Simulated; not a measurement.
**NiTe2: other elements on the same sites**

Method: DFT PBE+D3(BJ), scalar-relativistic, plane waves, PAW.

## Step 1: The system as given

It takes space group P-3m1 (No. 164, trigonal). Conventional cell: a = 3.841 Å, b = 3.841 Å, c = 5.117 Å, α = 90.00°, β = 90.00°, γ = 120.00°. Around Ni (site symmetry -3m) lie 6 Te at 2.58 Å. Te (site symmetry 3m) has 3 Ni at 2.58 Å as nearest neighbours.

As a file:

```xyz
3
Lattice="3.8408 0.0000 0.0000 -1.9204 3.3263 0.0000 0.0000 0.0000 5.1168" Properties=species:S:1:pos:R:3 pbc="T T T"
Ni    0.0000    0.0000    0.0000
Te    0.0000    2.2175    1.3108
Te    1.9204    1.1088    3.8060
```

This cell was relaxed beforehand with the same method: volume 21.79 Å³/atom, gap on the mesh none (metal).

## Step 2: Swap Te → Sb

NiSb2 starts from the relaxed positions of NiTe2, with all lengths scaled by 1.003 from the atoms' radii. Atoms that may carry a moment start with parallel spins.

## Step 3: Quick check of gap, pressure and forces (NiSb2)

File input.yaml:

```yaml
crystal:
  lattice:
    - [3.8537627892, 0.0, 0.0]
    - [-1.9268813946, 3.3374564756, 0.0]
    - [0.0, 0.0, 5.1340715212]
  atoms:
    - { symbol: Ni, position: [0.0, 0.0, 0.0], spin: 2.0 }
    - { symbol: Sb, position: [0.3333333333, 0.6666666667, 0.2561831236] }
    - { symbol: Sb, position: [0.6666666667, 0.3333333333, 0.7438168764] }
basis:
  ecutwfc: 420
kpoints:
  mp_grid: { grid: [6, 6, 4] }
hamiltonian:
  xc: pbe
  dispersion: d3bj
scf:
  occupations: { method: gaussian, width: 0.1 }
  lower_state_search: "off"
output:
  forces: true
  stress: true
  eigenvalues: true
  populations: true
magnetization:
  spin_polarized: true
```

Run with:

```sh
> dft run input.yaml --threads 1 --pin off --max-ram 1331MiB --backend cpu --events-out ev --progress --plain --runs-dir out
```

Q: Estimate wall time and peak memory on 1 thread of an Arm CPU, shared host.

About 10 s, with a peak of 0.37 GiB.
